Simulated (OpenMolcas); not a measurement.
# doublet BrHSSi−: UBPW91/3-21G (C-PCM dichloroethane)

We compute a structure relaxation of doublet BrHSSi−. 

The results are computed with OpenMolcas 26.06.

### Step 1. Starting point

BrHSSi−: 4 atoms, total charge -1, spin state doublet. SMILES of the parent species: `S[Si]Br`. The shape was changed from the relaxed one by the stated rule. That shape belongs to the parent species and isn't relaxed for this state. The run starts from this shape.

Bond lengths: S1–Si2 2.143 Å, Si2–Br3 2.290 Å, S1–H4 1.348 Å. Angles: S1–Si2–Br3 97.6°, Si2–S1–H4 92.8°.

### Step 2. A structure relaxation at UBPW91/3-21G (C-PCM dichloroethane)

coord.xyz

```xyz
4

S     -0.103356     0.972121    -0.597486
Si    -0.289806    -0.916361     0.397261
Br     1.886508    -1.115455     1.079900
H     -1.412397     1.007218    -0.918471
```

run.inp

```
&GATEWAY
  Coord = coord.xyz
  Basis = 3-21G
  Group = NoSym
  RF-Input
  PCM-Model
  Solvent=dichloroethane
  Conductor
  End of RF-Input
>>> EXPORT MOLCAS_MAXITER=60
>>> Do While

&SEWARD

&SCF
  UHF
  Charge = -1
  Spin = 2
  KSDFT = 2
  1.0 GGA_X_B88
  1.0 GGA_C_PW91
  PrOrbitals = 0

&SLAPAF
>>> EndDo
```

Command:

```
$ export MOLCAS_MEM=1860
$ pymolcas run.inp > run.log
```

What it wrote:

```text
--- Start Module: gateway ---

                                              &GATEWAY

                       available to each process: 1.9 GB of memory, 1 thread

++    Symmetry information:
      ---------------------

                    Character Table for C1

                             E
                    a        1  x, y, xy, Rz, z, xz, Ry, yz, Rx, I
--

++    Basis set information:
      ----------------------

      Basis set label: S.3-21G.........

      Electronic valence basis set:
      ------------------
      Associated Effective Charge  16.000000 au
      Associated Actual Charge     16.000000 au
      Nuclear Model: Point charge

      Shell  nPrim  nBasis  Cartesian Spherical Contaminant
         s       9       4        X
         p       6       3        X

      Basis set label: SI.3-21G.........

      Electronic valence basis set:
      ------------------
      Associated Effective Charge  14.000000 au
      Associated Actual Charge     14.000000 au
      Nuclear Model: Point charge

      Shell  nPrim  nBasis  Cartesian Spherical Contaminant
         s       9       4        X
         p       6       3        X

      Basis set label: BR.3-21G.........

      Electronic valence basis set:
      ------------------
      Associated Effective Charge  35.000000 au
      Associated Actual Charge     35.000000 au
      Nuclear Model: Point charge

      Shell  nPrim  nBasis  Cartesian Spherical Contaminant
         s      12       5        X
         p       9       4        X
         d       3       1        X

      Basis set label: H.3-21G.........

      Electronic valence basis set:
      ------------------
      Associated Effective Charge   1.000000 au
      Associated Actual Charge      1.000000 au
      Nuclear Model: Point charge

      Shell  nPrim  nBasis  Cartesian Spherical Contaminant
         s       3       2        X
--

++    Molecular structure info:
      -------------------------

                    ************************************************
                    **** Cartesian Coordinates / bohr, angstrom ****
                    ************************************************

     Center  Label                x              y              z                     x              y              z
        1      S1              -0.195315       1.837042      -1.129085             -0.103356       0.972121      -0.597486
        2      SI2             -0.547654      -1.731671       0.750714             -0.289806      -0.916361       0.397261
        3      BR3              3.564983      -2.107904       2.040715              1.886508      -1.115455       1.079900
        4      H4              -2.669044       1.903366      -1.735659             -1.412397       1.007218      -0.918471

                    ***************************************
                    *    InterNuclear Distances / bohr    *
                    ***************************************

               1 S1            2 SI2           3 BR3           4 H4
    1 S1       0.000000
    2 SI2      4.048890        0.000000
    3 BR3      6.304766        4.326597        0.000000
    4 H4       2.547875        4.888337        8.319518        0.000000

                    *******************************************
                    *    InterNuclear Distances / angstrom    *
                    *******************************************

               1 S1            2 SI2           3 BR3           4 H4
    1 S1       0.000000
    2 SI2      2.142580        0.000000
    3 BR3      3.336339        2.289536        0.000000
    4 H4       1.348277        2.586797        4.402499        0.000000
--

            Nuclear Potential Energy            270.74916046 au

--- Stop Module: gateway /rc=_RC_ALL_IS_WELL_ ---

>>> EXPORT MOLCAS_MAXITER = 60

--- Start Module: seward ---

                                              &SEWARD

                       available to each process: 1.9 GB of memory, 1 thread

               SEWARD will generate:
                  Multipole Moment integrals up to order  2
                  Kinetic Energy integrals
                  Nuclear Attraction integrals (point charge)
                  One-Electron Hamiltonian integrals
                  Velocity integrals
                  Reaction Field integrals (PCM)
                  Orbital angular momentum around (  1.8380  -1.1020   1.0309 )
                  Velocity quadrupole around (  1.8380  -1.1020   1.0309 )
                  Two-Electron Repulsion integrals

                   Integrals are discarded if absolute value <: 1.00E-14
                   Integral cutoff threshold is set to       <: 1.00E-16

            Nuclear Potential Energy            270.74916046 au

      Basis set specifications :
      Symmetry species         a
      Basis functions           51

--- Stop Module: seward /rc=_RC_ALL_IS_WELL_ ---

--- Start Module: scf ---

                                                &SCF

                       available to each process: 1.9 GB of memory, 1 thread

++    Input section:
      --------------

      Header of the integral files:

[... 84 lines left out ...]
++ Convergence information
[... 31 lines left out ...]
 *                                             SCF/KS-DFT Program, Final results                                             *
[... 139 lines left out ...]
      Dipole Moment (debye):
[... 88 lines left out ...]
 Convergence criterion on step/parameter<=: 3.0E-04
[... 35 lines left out ...]
Iter      Energy       Change     Norm      Max    Element    Max     Element     Final Energy Update Update   Index
[... 83 lines left out ...]
Iter      Energy       Change     Norm      Max    Element    Max     Element     Final Energy Update Update   Index
[... 65 lines left out ...]
Iter      Energy       Change     Norm      Max    Element    Max     Element     Final Energy Update Update   Index
[... 66 lines left out ...]
Iter      Energy       Change     Norm      Max    Element    Max     Element     Final Energy Update Update   Index
[... 67 lines left out ...]
Iter      Energy       Change     Norm      Max    Element    Max     Element     Final Energy Update Update   Index
[... 68 lines left out ...]
Iter      Energy       Change     Norm      Max    Element    Max     Element     Final Energy Update Update   Index
[... 70 lines left out ...]
Iter      Energy       Change     Norm      Max    Element    Max     Element     Final Energy Update Update   Index
[... 71 lines left out ...]
Iter      Energy       Change     Norm      Max    Element    Max     Element     Final Energy Update Update   Index
[... 68 lines left out ...]
Iter      Energy       Change     Norm      Max    Element    Max     Element     Final Energy Update Update   Index
[... 68 lines left out ...]
Iter      Energy       Change     Norm      Max    Element    Max     Element     Final Energy Update Update   Index
[... 68 lines left out ...]
Iter      Energy       Change     Norm      Max    Element    Max     Element     Final Energy Update Update   Index
[... 68 lines left out ...]
Iter      Energy       Change     Norm      Max    Element    Max     Element     Final Energy Update Update   Index
[... 68 lines left out ...]
Iter      Energy       Change     Norm      Max    Element    Max     Element     Final Energy Update Update   Index
[... 68 lines left out ...]
Iter      Energy       Change     Norm      Max    Element    Max     Element     Final Energy Update Update   Index
[... 68 lines left out ...]
Iter      Energy       Change     Norm      Max    Element    Max     Element     Final Energy Update Update   Index
[... 68 lines left out ...]
Iter      Energy       Change     Norm      Max    Element    Max     Element     Final Energy Update Update   Index
[... 68 lines left out ...]
Iter      Energy       Change     Norm      Max    Element    Max     Element     Final Energy Update Update   Index
[... 69 lines left out ...]
Iter      Energy       Change     Norm      Max    Element    Max     Element     Final Energy Update Update   Index
[... 82 lines left out ...]
Iter      Energy       Change     Norm      Max    Element    Max     Element     Final Energy Update Update   Index
[... 68 lines left out ...]
Iter      Energy       Change     Norm      Max    Element    Max     Element     Final Energy Update Update   Index
[... 68 lines left out ...]
Iter      Energy       Change     Norm      Max    Element    Max     Element     Final Energy Update Update   Index
[... 68 lines left out ...]
Iter      Energy       Change     Norm      Max    Element    Max     Element     Final Energy Update Update   Index
[... 69 lines left out ...]
Iter      Energy       Change     Norm      Max    Element    Max     Element     Final Energy Update Update   Index
[... 68 lines left out ...]
Iter      Energy       Change     Norm      Max    Element    Max     Element     Final Energy Update Update   Index
[... 69 lines left out ...]
Iter      Energy       Change     Norm      Max    Element    Max     Element     Final Energy Update Update   Index
[... 69 lines left out ...]
Iter      Energy       Change     Norm      Max    Element    Max     Element     Final Energy Update Update   Index
[... 68 lines left out ...]
Iter      Energy       Change     Norm      Max    Element    Max     Element     Final Energy Update Update   Index
[... 68 lines left out ...]
Iter      Energy       Change     Norm      Max    Element    Max     Element     Final Energy Update Update   Index
[... 23 lines left out ...]
  Geometrical information of the final structure
[... 15 lines left out ...]
 * Nuclear coordinates of the final structure / angstrom *
[... 147 lines left out ...]
                               UHF [...]      iterations: Energy and convergence statistics
[... 15 lines left out ...]
 *                                                       Final Results                                                       *
[... 2 lines left out ...]
::    Total KS-DFT energy                           -3246.8902454275
      One-electron energy                           -4420.2582233967
      Two-electron energy                            1294.4511566445
      Nuclear repulsion energy                       -121.0831786753
      Kinetic energy (interpolated)                  3250.4519452956
      Virial theorem                                    0.9989042447
      Total spin, S(S+1)                                0.7515324702
      Total spin, S                                     0.5007659418
      Max non-diagonal density matrix element           0.0000259974
      Max non-diagonal Fock matrix element              0.0000011906

      No orbitals printed
      No orbitals printed

++    Molecular charges:
      ------------------

      Mulliken charges per centre
      ---------------------------

                            S1                      SI2                     BR3                     H4
                     alpha        beta       alpha        beta       alpha        beta       alpha        beta
      Total        8.3254      8.3042      7.4363      6.4606     17.7768     17.7721      0.4616      0.4631
      Total             16.6295                 13.8969                 35.5489                  0.9247

      Charge           -0.6295                  0.1031                 -0.5489                  0.0753

      Total electronic charge=   67.000000

      Total            charge=   -1.000000
--

++    Molecular orbitals:
      -------------------

      Title: Natural orbitals

      Molecular orbitals for symmetry species 1: a

          Orbital            1         2         3         4         5         6         7         8         9        10
          Energy         -477.6941  -87.4013  -64.9453  -61.3284  -55.0288  -55.0266  -55.0266   -8.2307   -7.5434   -6.0682
          Occ. No.          2.0000    2.0000    2.0000    2.0000    2.0000    2.0000    2.0000    2.0000    2.0000    2.0000

[... 50 lines of this table left out ...]
       51 H4     *s         0.0001   -0.0025   -0.0009   -0.0003    0.0007    0.0003   -0.0007    0.0006    0.0190   -0.0004

          Orbital           11        12        13        14        15        16        17        18        19        20
          Energy           -6.0585   -6.0580   -5.5815   -5.5725   -5.5646   -2.4347   -2.2537   -2.2407   -2.3240   -2.3612
          Occ. No.          2.0000    2.0000    2.0000    2.0000    2.0000    2.0000    2.0000    2.0000    2.0000    2.0000

[... 50 lines of this table left out ...]
       51 H4     *s        -0.0003   -0.0001   -0.0105   -0.0041   -0.0004   -0.0036   -0.0010    0.0000   -0.0039    0.0063

          Orbital           21        22        23        24        25        26        27        28        29        30
          Energy           -3.2602   -3.2613   -4.7095   -0.5702   -0.4104   -3.3380   -0.2785   -0.4216   -0.3193   -0.2109
          Occ. No.          2.0000    2.0000    2.0000    2.0000    2.0000    2.0000    2.0000    2.0000    2.0000    2.0000

[... 50 lines of this table left out ...]
       51 H4     *s        -0.0171   -0.0020   -0.0112   -0.0470    0.0890   -0.0065   -0.2970    0.1423   -0.1238   -0.0013

          Orbital           31        32        33        34        35        36        37        38        39        40
          Energy           -0.1712   -0.2190   -0.3291   -0.0485    0.0846    0.0106    0.5094    0.4621    0.4290    0.3428
          Occ. No.          1.9999    1.9997    1.9996    1.0000    0.0004    0.0003    0.0001    0.0000    0.0000    0.0000

[... 50 lines of this table left out ...]
       51 H4     *s        -0.0079   -0.0495   -0.0200   -0.0068    0.1342   -0.0050    0.2253    0.0701    0.5327    0.5883

          Orbital           41        42        43        44        45        46        47        48        49        50
          Energy            0.4360    0.4915    0.4668    0.6083    0.4326    0.5722    0.6007    1.8111    0.6047    1.5779
          Occ. No.          0.0000    0.0000    0.0000    0.0000    0.0000    0.0000    0.0000    0.0000    0.0000    0.0000

[... 50 lines of this table left out ...]
       51 H4     *s         0.4923   -0.0200    0.0597   -0.1973   -0.3345    0.3520   -0.0151   -0.6707    1.0391    1.7214

          Orbital           51
          Energy           21.7240
          Occ. No.          0.0000

        1 S1     1s         0.0063
        2 S1     2s        -0.0331
        3 S1     3s         0.1786
        4 S1     *s        -0.2724
        5 S1     2px        0.0112
        6 S1     3px       -0.0311
        7 S1     *px        0.1439
        8 S1     2py        0.0381
        9 S1     3py       -0.1414
       10 S1     *py        0.1168
       11 S1     2pz       -0.0189
       12 S1     3pz        0.0724
       13 S1     *pz       -0.0351
       14 SI2    1s         0.0007
       15 SI2    2s         0.0148
       16 SI2    3s         0.1371
       17 SI2    *s        -0.2823
       18 SI2    2px        0.0096
       19 SI2    3px       -0.0261
       20 SI2    *px       -0.2191
       21 SI2    2py       -0.0135
       22 SI2    3py        0.0681
       23 SI2    *py       -0.0348
       24 SI2    2pz        0.0100
       25 SI2    3pz       -0.0444
       26 SI2    *pz       -0.0397
       27 BR3    1s         0.1490
       28 BR3    2s        -0.9851
       29 BR3    3s       -10.3966
       30 BR3    4s        -2.2984
       31 BR3    *s         1.2382
       32 BR3    2px        0.0293
       33 BR3    3px       -0.0984
       34 BR3    4px        0.3202
       35 BR3    *px       -0.4176
       36 BR3    2py       -0.0040
       37 BR3    3py        0.0133
       38 BR3    4py       -0.0402
       39 BR3    *py        0.0412
       40 BR3    2pz        0.0093
       41 BR3    3pz       -0.0311
       42 BR3    4pz        0.1003
       43 BR3    *pz       -0.1273
       44 BR3    0320000    2.8549
       45 BR3    0310100   -0.0002
       46 BR3    0310001    0.0011
       47 BR3    0300200    2.8530
       48 BR3    0300101   -0.0001
       49 BR3    0300002    2.8532
       50 H4     1s        -0.2131
       51 H4     *s         0.3584
--

++    Molecular properties:
      ---------------------

      Charge (e):
                      =   -1.0000
      Dipole Moment (debye):
      Origin of the operator (angstrom)=    1.0833   -0.6370    0.6020
                   X= -8.6922E-01               Y= -2.4295E+00               Z=  1.2006E+00           Total=  2.8459E+00
      Center of Charge (angstrom)
                     X=    1.26425014               Y=   -0.13117025               Z=    0.35204095
      Quadrupole Moment (debye*angstrom):
      Origin of the operator (angstrom)=    1.0833   -0.6370    0.6020
                  XX= -5.1094E+01              XY=  3.6545E+00              XZ= -1.7051E+00              YY= -5.9246E+01
                  YZ=  4.4304E+00              ZZ= -5.6362E+01
      In traceless form (debye*angstrom)
                  XX=  6.7097E+00              XY=  5.4817E+00              XZ= -2.5576E+00              YY= -5.5180E+00
                  YZ=  6.6456E+00              ZZ= -1.1918E+00
--

--- Stop Module: last_energy /rc=_RC_ALL_IS_WELL_ ---
--- Module last_energy spent 2 seconds ---

>>> END DO

.##################.
.# Happy landing! #.
.##################.

    Timing: Wall=241.53 User=210.06 System=28.47
```

Run time: 4 min. Hardware: 1 thread of Intel Xeon Platinum 8488C (Sapphire Rapids), shared host; peak memory 0.39 GiB.

The path in brief:

| step | energy from the first frame kept (eV) | largest force (eV/Å) |
| --- | --- | --- |
| 0 | 0.0000 | 4.2678 |
| 2 | -0.8438 | 1.5526 |
| 4 | -1.0163 | 0.2733 |
| 6 | -1.0149 | 0.3812 |
| 8 | -1.0139 | 0.4346 |
| 10 | -1.0206 | 0.0921 |
| 12 | -0.9433 | 0.5082 |
| 14 | -1.0169 | 0.0919 |
| 16 | -1.0146 | 0.0996 |
| 18 | -0.9416 | 0.4546 |
| 20 | -1.0206 | 0.0978 |
| 22 | -1.0396 | 12.1427 |
| 24 | -1.0068 | 0.1454 |
| 26 | -0.9872 | 0.2231 |
| 28 | -1.0022 | 0.1600 |
| 30 | -0.9715 | 0.3242 |
| 32 | -1.0208 | 0.1548 |
| 34 | -0.9736 | 0.3514 |
| 36 | -1.0031 | 0.1554 |
| 38 | -1.0155 | 0.2996 |
| 40 | -1.0112 | 1.4036 |
| 42 | -1.0157 | 0.1331 |
| 44 | -1.0163 | 0.0438 |
| 46 | -1.0165 | 0.0388 |
| 48 | -1.0166 | 0.0277 |

After the run. Bond lengths: S1–Si2 2.538 Å, Si2–Br3 2.659 Å, S1–H4 1.391 Å. Angles: S1–Si2–Br3 91.5°, Si2–S1–H4 95.1°.

### Step 3. Outcome

Level: UBPW91/3-21G (C-PCM dichloroethane).

| quantity | value |
| --- | --- |
| total energy at the end | -3246.89025 Eh |
| HOMO energy (highest over α and β) | -1.96 eV |
| LUMO energy (lowest over α and β) | -0.65 eV |
| ⟨S²⟩ | 0.752 |

In words: At the final geometry: Bond lengths: S1–Si2 2.538 Å, Si2–Br3 2.659 Å, S1–H4 1.391 Å. Angles: S1–Si2–Br3 91.5°, Si2–S1–H4 95.1°. The optimisation took 48 steps and changed the energy by -1.017 eV.
